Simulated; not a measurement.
# Ca2PF: lattice vibrations and screening, part 2 of 4

Aim: for Ca2PF, find the equilibrium cell, relax to small forces and stress, get the zone-centre modes and read the electric field gradients at the nuclei.

DFT PBE, scalar-relativistic, plane waves, PAW. The cell was made up by rule, so the compound may not exist in this form.

### Step 4. Relaxing cell and atoms

input.yaml reads:

```yaml
crystal:
  lattice:
    - [2.0357092927, 1.1753173081, 5.9785993278]
    - [-2.0357092927, 1.1753173081, 5.9785993278]
    - [0.0, -2.3506346163, 5.9785993278]
  atoms:
    - { symbol: Ca, position: [0.2509283548, 0.2509283548, 0.2509283548] }
    - { symbol: Ca, position: [0.7490716452, 0.7490716452, 0.7490716452] }
    - { symbol: P, position: [0.0, 0.0, 0.0] }
    - { symbol: F, position: [0.5, 0.5, 0.5] }
basis:
  ecutwfc: 420
kpoints:
  mp_grid: { grid: [9, 9, 9] }
hamiltonian:
  xc: pbe
scf:
  occupations: { method: gaussian, width: 0.02 }
output:
  forces: true
  stress: true
  eigenvalues: true
relax:
  adjacent_minimum: "off"
  f_tol: 0.005
  max_steps: 80
  cell: { stress_tol: 0.05 }
```

The log of the run:

```text
Warning: RAYON_NUM_THREADS=1 ignored (pool sized by the plan → 1); use --threads N
basis.fft_grid_basis auto: the FFT boxes are laid along the combinations [[1, 0, -1], [0, 1, -1], [0, 0, 1]] of the cell's own vectors, 4.071, 4.071 and 6.424 Å long. The dense box has 30×30×45 points. Along the cell's own vectors, as sized, it would have 45×45×45, 2.25 times as many. Of the 12 symmetry operations that the crystal satisfies within crystal.symmetry.tolerance (time reversal apart; of a slab, those that keep its plane) the dense box along the cell's own vectors carries 12, and the one as laid loses 8 of those. basis.fft_grid_basis: typed keeps the cell's own vectors: state it where this run's energies or levels are differenced outside the engine with another run's, or held beside a run that keeps those vectors.
Engine: dft, x86_64-unknown-linux-gnu
Pseudopotentials: kind: paw
Pseudopotential: Ca, paw, valence charge 10, recommended cutoff 420 eV (normal), Ca.paw
Pseudopotential: P, paw, valence charge 5, recommended cutoff 420 eV (normal), P.paw
Pseudopotential: F, paw, valence charge 7, recommended cutoff 420 eV (normal), F.paw
Functional definition: PBE
  parameter kappa = 0.804
  parameter beta = 0.06672455060314922
  exchange = pbe_x(kappa = kappa, mu = beta*pi^2/3)
  correlation = pbe_c(beta = beta)
Crystal: 4 atoms, lattice volume = 85.827 Å³
Basis set: ecut = 420 eV, 1687 PW (Γ), FFT grids on a1−a3, a2−a3, a3, exchange–correlation on 60×60×90 points (8 copies of the dense FFT grid, shifted against one another)
Bands: 20, of which v1, the nominal top of the filled ones, is band 16 counted from 1 (15 counted from 0)
Symmetry: 12 space group operations
Space group: R-3m (ITA 166), of the structure as read, at distance tolerance 4.4e-5 Å
k-points: 85 of 729
Non-local potential: Ca, projectors of the file, l = 0: 3, l = 1: 2, l = 2: 2
Non-local potential: P, projectors of the file, l = 0: 2, l = 1: 2, l = 2: 2
Non-local potential: F, projectors of the file, l = 0: 2, l = 1: 2, l = 2: 1
PAW form: soft (Blöchl's): semilocal exchange-correlation on the pseudo side does not see the compensation charge
PAW one-centre angular grid: Ca, 110 points (default); XC on 64 Gauss nodes
PAW one-centre angular grid: P, 110 points (default); XC on 64 Gauss nodes
PAW one-centre angular grid: F, 110 points (default); XC on 64 Gauss nodes
Initial density: superposition of atomic densities (neutral atoms: chi_scale 0, normalization atom), corrected by the library's trained network
Initial wavefunctions: pseudopotential atomic-orbital guess
Functional: x = pbe(κ = 0.804, μ = 0.2195149727645171), c = pbe(β = 0.06672455060314922)
SCF iter   1: F=—  HF=-5203.050068 eV  |F-HF|=—  |Δ(HF+E_count)|=         —  Δρ=1.53e-3  dr2=1.50e-3  ethr=1.77e-3  ⟨swp⟩=9.7  Hψ=11206  notcnv=0
preconditioner: auto → Resta (q_TF=auto, 2.315 Å⁻¹)  ε∞=5.5  [insulator: Δε(μ)=1.168 eV  Ē_g=7.095 eV  σ=0.020 eV  W_gap=1.00  n_scr=22 (ndim 8)  ℏωp=15.0 eV  f_vac=0.000  D(μ)=0.00/eV (n_scr^D=0)  ε∞_Penn≈5.5]
SCF iter   2: F=—  HF=-5203.050524 eV  |F-HF|=—  |Δ(HF+E_count)|=   4.55e-4  Δρ=9.70e-4  dr2=6.07e-4  ethr=4.68e-6  ⟨swp⟩=3.2  Hψ=4371  notcnv=0
SCF iter   3: F=—  HF=-5203.050595 eV  |F-HF|=—  |Δ(HF+E_count)|=   7.16e-5  Δρ=4.91e-4  dr2=1.73e-4  ethr=1.90e-6  ⟨swp⟩=2.0  Hψ=2658  notcnv=0
SCF iter   4: F=—  HF=-5203.050645 eV  |F-HF|=—  |Δ(HF+E_count)|=   4.96e-5  Δρ=8.74e-5  dr2=1.11e-5  ethr=5.41e-7  ⟨swp⟩=2.0  Hψ=2295  notcnv=0
SCF iter   5: F=—  HF=-5203.050660 eV  |F-HF|=—  |Δ(HF+E_count)|=   1.55e-5  Δρ=4.07e-5  dr2=1.56e-6  ethr=3.47e-8  ⟨swp⟩=2.0  Hψ=2295  notcnv=0
SCF iter   6: F=—  HF=-5203.050661 eV  |F-HF|=—  |Δ(HF+E_count)|=   4.76e-7  Δρ=1.08e-5  dr2=1.19e-7  ethr=4.87e-9  ⟨swp⟩=2.0  Hψ=2309  notcnv=0
SCF iter   7: F=-5203.050661 eV  HF=-5203.050661 eV  |F-HF|=4.43e-9  |Δ(HF+E_count)|=   3.08e-8  Δρ=2.96e-6  dr2=9.36e-9  ethr=3.13e-10  ⟨swp⟩=6.3  Hψ=7454  notcnv=0
SCF 1 converged in 7 iterations: F = -5203.050661 eV  dr2 = 9.36e-9
relax step   1: F+E_penalty+E_count = -5203.05066075 eV  Δ(F+E_penalty+E_count) = +0.000e0 eV  max|allowed force component| = 1.756e-3 eV/Å  Δτ_max = 0.0000 Å  P = +0.134 GPa  Ω = 85.827 Å³  (7 SCF iters, dr2 threshold 1.00e-7 eV, accepted)
Crystal: 4 atoms, lattice volume = 86.225 Å³
Initial density: handed on by an earlier stage of this run
Initial wavefunctions: those handed on with the density
iter 1 solved again at ethr=2.46e-6 eV; its pass at ethr=3.10e-3 eV (dr2=7.88e-4 eV) is discarded
SCF iter   1: F=—  HF=-5203.050629 eV  |F-HF|=—  |Δ(HF+E_count)|=         —  Δρ=8.12e-4  dr2=8.23e-4  ethr=2.46e-6  ⟨swp⟩=2.4  Hψ=11877  notcnv=0
preconditioner: auto → Resta (q_TF=auto, 2.313 Å⁻¹)  ε∞=5.5  [insulator: Δε(μ)=1.166 eV  Ē_g=7.080 eV  σ=0.020 eV  W_gap=1.00  n_scr=22 (ndim 8)  ℏωp=15.0 eV  f_vac=0.000  D(μ)=0.00/eV (n_scr^D=0)  ε∞_Penn≈5.5]
SCF iter   2: F=—  HF=-5203.050433 eV  |F-HF|=—  |Δ(HF+E_count)|=   1.96e-4  Δρ=4.48e-4  dr2=1.37e-4  ethr=2.46e-6  ⟨swp⟩=2.0  Hψ=2968  notcnv=0
SCF iter   3: F=—  HF=-5203.050402 eV  |F-HF|=—  |Δ(HF+E_count)|=   3.02e-5  Δρ=1.69e-4  dr2=6.20e-5  ethr=4.29e-7  ⟨swp⟩=2.0  Hψ=2165  notcnv=0
SCF iter   4: F=—  HF=-5203.050398 eV  |F-HF|=—  |Δ(HF+E_count)|=   4.87e-6  Δρ=4.15e-5  dr2=1.92e-6  ethr=1.94e-7  ⟨swp⟩=2.0  Hψ=2160  notcnv=0
SCF iter   5: F=—  HF=-5203.050398 eV  |F-HF|=—  |Δ(HF+E_count)|=   2.62e-7  Δρ=8.14e-6  dr2=9.82e-8  ethr=6.01e-9  ⟨swp⟩=3.0  Hψ=2962  notcnv=0
SCF iter   6: F=-5203.050398 eV  HF=-5203.050398 eV  |F-HF|=2.03e-9  |Δ(HF+E_count)|=   2.19e-8  Δρ=2.20e-6  dr2=5.64e-9  ethr=2.35e-10  ⟨swp⟩=7.0  Hψ=7382  notcnv=0
SCF 2 converged in 6 iterations: F = -5203.050398 eV  dr2 = 5.64e-9
relax step   2: F+E_penalty+E_count = -5203.05039783 eV  Δ(F+E_penalty+E_count) = +2.629e-4 eV  max|allowed force component| = 4.562e-3 eV/Å  Δτ_max = 0.0023 Å  P = -0.077 GPa  Ω = 86.225 Å³  energy of the carried Pulay correction = -3.504e-4 eV  (6 SCF iters, dr2 threshold 7.54e-8 eV, accepted)
Crystal: 4 atoms, lattice volume = 86.066 Å³
iter 1 solved again at ethr=3.86e-7 eV; its pass at ethr=3.10e-3 eV (dr2=1.23e-4 eV) is discarded
SCF iter   1: F=—  HF=-5203.050610 eV  |F-HF|=—  |Δ(HF+E_count)|=         —  Δρ=3.59e-4  dr2=1.34e-4  ethr=3.86e-7  ⟨swp⟩=3.4  Hψ=11957  notcnv=0
preconditioner: auto → Resta (q_TF=auto, 2.314 Å⁻¹)  ε∞=5.5  [insulator: Δε(μ)=1.173 eV  Ē_g=7.065 eV  σ=0.020 eV  W_gap=1.00  n_scr=22 (ndim 8)  ℏωp=15.0 eV  f_vac=0.000  D(μ)=0.00/eV (n_scr^D=0)  ε∞_Penn≈5.5]
SCF iter   2: F=—  HF=-5203.050577 eV  |F-HF|=—  |Δ(HF+E_count)|=   3.28e-5  Δρ=1.95e-4  dr2=1.98e-5  ethr=3.86e-7  ⟨swp⟩=2.0  Hψ=2656  notcnv=0
SCF iter   3: F=—  HF=-5203.050588 eV  |F-HF|=—  |Δ(HF+E_count)|=   1.07e-5  Δρ=7.63e-5  dr2=7.82e-6  ethr=6.18e-8  ⟨swp⟩=2.0  Hψ=2655  notcnv=0
SCF iter   4: F=—  HF=-5203.050586 eV  |F-HF|=—  |Δ(HF+E_count)|=   1.88e-6  Δρ=1.72e-5  dr2=4.09e-7  ethr=2.44e-8  ⟨swp⟩=2.0  Hψ=2039  notcnv=0
SCF iter   5: F=—  HF=-5203.050586 eV  |F-HF|=—  |Δ(HF+E_count)|=   4.07e-8  Δρ=4.83e-6  dr2=3.45e-8  ethr=1.28e-9  ⟨swp⟩=2.9  Hψ=3027  notcnv=0
SCF iter   6: F=-5203.050586 eV  HF=-5203.050586 eV  |F-HF|=5.09e-11  |Δ(HF+E_count)|=   2.78e-9  Δρ=8.88e-7  dr2=9.79e-10  ethr=6.55e-11  ⟨swp⟩=6.2  Hψ=7151  notcnv=0
SCF 3 converged in 6 iterations: F = -5203.050586 eV  dr2 = 9.79e-10
relax step   3: F+E_penalty+E_count = -5203.05058609 eV  Δ(F+E_penalty+E_count) = -1.883e-4 eV  max|allowed force component| = 4.525e-3 eV/Å  Δτ_max = 0.0019 Å  P = -0.014 GPa  Ω = 86.066 Å³  energy of the carried Pulay correction = -2.101e-4 eV  (6 SCF iters, dr2 threshold 2.10e-8 eV, accepted)
Initial wavefunctions: pseudopotential atomic-orbital guess (no wavefunctions were taken with the density)
iter 1 solved again at ethr=5.58e-7 eV; its pass at ethr=3.10e-3 eV (dr2=1.79e-4 eV) is discarded
SCF iter   1: F=—  HF=-5203.050794 eV  |F-HF|=—  |Δ(HF+E_count)|=         —  Δρ=1.94e-5  dr2=3.71e-8  ethr=5.58e-7  ⟨swp⟩=3.0  Hψ=15445  notcnv=0
eigensolver tolerance schedule: the retry pair's looser diagonalisation over-reported the residual by 4812.02 of it (diagonalisation noise at 6.49 of the residual, at the tolerance the schedule requests for it); recorded, not acted on — ethr = c·dr2/N_el stays at c = 1.0e-1
preconditioner: auto → Resta (q_TF=auto, 2.314 Å⁻¹)  ε∞=5.5  [insulator: Δε(μ)=1.172 eV  Ē_g=7.072 eV  σ=0.020 eV  W_gap=1.00  n_scr=22 (ndim 8)  ℏωp=15.0 eV  f_vac=0.000  D(μ)=0.00/eV (n_scr^D=0)  ε∞_Penn≈5.5]
SCF iter   2: F=—  HF=-5203.050811 eV  |F-HF|=—  |Δ(HF+E_count)|=   1.72e-5  Δρ=9.06e-6  dr2=1.14e-8  ethr=1.16e-10  ⟨swp⟩=3.1  Hψ=3432  notcnv=0
SCF iter   3: F=—  HF=-5203.050812 eV  |F-HF|=—  |Δ(HF+E_count)|=   4.45e-7  Δρ=4.05e-6  dr2=1.57e-9  ethr=3.56e-11  ⟨swp⟩=2.0  Hψ=1964  notcnv=0
SCF iter   4: F=—  HF=-5203.050812 eV  |F-HF|=—  |Δ(HF+E_count)|=   9.65e-8  Δρ=2.22e-7  dr2=8.48e-11  ethr=4.92e-12  ⟨swp⟩=2.0  Hψ=2828  notcnv=0
SCF iter   5: F=-5203.050812 eV  HF=-5203.050812 eV  |F-HF|=5.46e-12  |Δ(HF+E_count)|=  2.91e-11  Δρ=1.02e-7  dr2=2.16e-11  ethr=1.00e-12  ⟨swp⟩=6.0  Hψ=6645  notcnv=0
SCF 4 converged in 5 iterations: F = -5203.050812 eV  dr2 = 2.16e-11
relax step   4: F+E_penalty+E_count = -5203.05081196 eV  Δ(F+E_penalty+E_count) = -2.259e-4 eV  max|allowed force component| = 4.525e-3 eV/Å  Δτ_max = 0.0000 Å  P = -0.009 GPa  Ω = 86.066 Å³  stress off target by 2.35e-2 GPa  SCF on the basis re-selected at this cell (its energy is not comparable with the rows above)  (5 SCF iters)
basis re-selected at this cell: Δ(F+E_penalty+E_count) = -2.259e-4 eV, ΔP = +0.005 GPa vs the last step (what re-selecting the basis moved, of the pressure what is left beyond the Pulay correction that the steps carried, after the strain that the cell walked since its last selection, with what the two solves' SCF thresholds leave and, on support functions, any second-order correction that the steps lacked; it is no measure of the basis error at this ecutwfc). This SCF's stress stands 2.35e-2 GPa from its target on what of the cell is left free (relax.cell.stress_tol is 5.00e-2 GPa) and its largest allowed force component is 4.52e-3 eV/Å (relax.f_tol is 5.00e-3 eV/Å): within both
SCF converged after 5 iterations
Free energy (F): -5203.050812 eV
Harris-Foulkes:  -5203.050812 eV  (|F-HF|=5.46e-12)
Internal energy: -5203.050812 eV  (E = F + TS)
E sigma→0 (E₀):  -5203.050812 eV
Fermi energy:    7.116717 eV
--- Per-component energies (eV) ---
  E_band       = -309.674389
  E_kinetic    = 834.137833
  E_local      = -2146.163587  (includes V_loc(G=0)·N_el)
  E_nonlocal   = 234.810231
  E_hartree    = 738.979144
  E_xc         = -418.006467
  E_vxc        = -508.240182  (∫ρ·V_xc dr)
  E_paw        = -2486.215832  (= ΣΔE_a)
  E_vpaw       = -202.178974  (= ΣTr[D̂ρ^β])
  E_aug_tail   = 0.002041  (compensation charges beyond the density's cutoff)
  E_ewald      = -1960.594176
  E_smearing   = -0.000000  (= −TS)
  E_closure    = 0.000000  (closes the sum)
  Σ components = -5203.050812   (vs F -5203.050812, Δ=0.00e0)
--- Forces (eV/Å), atoms counted from 1 ---
  atom   1  Ca     0.00000000    -0.00000000     0.00452489
  atom   2  Ca     0.00000000     0.00000000    -0.00452489
  atom   3  P     -0.00000000    -0.00000000     0.00000000
  atom   4  F     -0.00000000    -0.00000000    -0.00000000
  max |Σ_I F_I| component: 8.67e-19 eV/Å
--- Stress (GPa, compression-positive) ---
       -0.001872       0.000000      -0.000000
        0.000000      -0.001872       0.000000
       -0.000000       0.000000      -0.023531
  P = ⅓ Tr σ = -0.0091 GPa (-0.091 kbar)
--- Band table (eV; the first three rows and the last of 85) ---
  k-point 0: bands = ["-33.7819", "-33.7595", "-17.0320", "-14.9131", "-14.7773", "-14.7594", "-14.7594", "-14.7287", "-14.7287", "-2.1329", "1.2235", "1.3229", "1.3229", "5.1245", "6.5304", "6.5304", "7.7028", "9.6063", "9.6063", "10.3076"]
  k-point 1: bands = ["-33.7804", "-33.7595", "-17.0312", "-14.9166", "-14.7814", "-14.7688", "-14.7610", "-14.7320", "-14.7287", "-2.0754", "1.2555", "1.3013", "1.3186", "5.1435", "6.1158", "6.4796", "7.9554", "9.5214", "9.7940", "10.4379"]
  k-point 2: bands = ["-33.7766", "-33.7596", "-17.0296", "-14.9184", "-14.7952", "-14.7922", "-14.7648", "-14.7408", "-14.7326", "-1.9172", "1.2148", "1.3071", "1.3392", "5.2198", "5.4369", "6.3681", "8.3308", "9.2674", "10.2803", "10.5730"]
  k-point 84: bands = ["-33.7709", "-33.7691", "-17.0312", "-14.8952", "-14.8044", "-14.7576", "-14.7547", "-14.7396", "-14.7384", "-2.0770", "1.2742", "1.3278", "1.4906", "4.4787", "6.1795", "6.4318", "8.8771", "9.3748", "10.0501", "10.3244"]
--- Relaxed structure (3 steps of the walk, 3 accepted, 1 SCFs on fresh bases) ---
  F+E_penalty+E_count = -5203.05081196 eV   max|allowed force component| = 4.525e-3 eV/Å   (the final SCF, on the basis selected at the relaxed cell)
  cell:  # Å, volume = 86.0661 Å³
    - [2.0388631599436633, 1.177138194217623, 5.976752011025012]
    - [-2.0388631599436633, 1.177138194217623, 5.976752011025012]
    - [2.803741611414056e-33, -2.354276388485231, 5.976752011015168]
  atoms:
    - { symbol: Ca, position: [0.25095052393156575, 0.25095052393156575, 0.2509505239315657] }
    - { symbol: Ca, position: [0.7490494760684344, 0.7490494760684344, 0.7490494760684343] }
    - { symbol: P, position: [1.2089812491104353e-20, 1.2089812491104518e-20, 1.2089812491015068e-20] }
    - { symbol: F, position: [0.5000000000000001, 0.5000000000000001, 0.5000000000000001] }
```

It took 29 s on 1 thread of an x86-64 CPU, shared host; peak memory 0.53 GiB.

The steps of the relaxation:

| step | E - E(step 1) (eV/cell) | largest force component (eV/Å) | pressure (GPa) | volume (Å³) |
| --- | --- | --- | --- | --- |
| 1 | 0.0000 | 0.0018 | 0.13 | 85.83 |
| 2 | 0.0003 | 0.0046 | -0.08 | 86.23 |
| 3 | 0.0001 | 0.0045 | -0.01 | 86.07 |
| 4 | -0.0002 | 0.0045 | -0.01 | 86.07 |

Step 1 is the start. Step 4 repeats the geometry before it on a plane-wave basis chosen anew for that cell, so its energy need not be comparable with the rows above.

Lengths and angles in the start's conventional setting:

|  | before | after | change |
| --- | --- | --- | --- |
| a (Å) | 4.071 | 4.078 | +0.2 % |
| b (Å) | 4.071 | 4.078 | +0.2 % |
| c (Å) | 17.936 | 17.930 | 0.0 % |
| volume (Å³/atom) | 21.46 | 21.52 | +0.3 % |
| shortest distance (Å) | 2.777 | 2.779 | +0.1 % |
| space group (0.01 Å) | R-3m | R-3m | same |

Forces and stress were held to the start's 12 operations: a distortion of lower symmetry was not tested.

It is a trial structure (swap of N by P in Ca2NF), so another structure or a mixture of phases may lie lower.

[end of part 2 of 4]
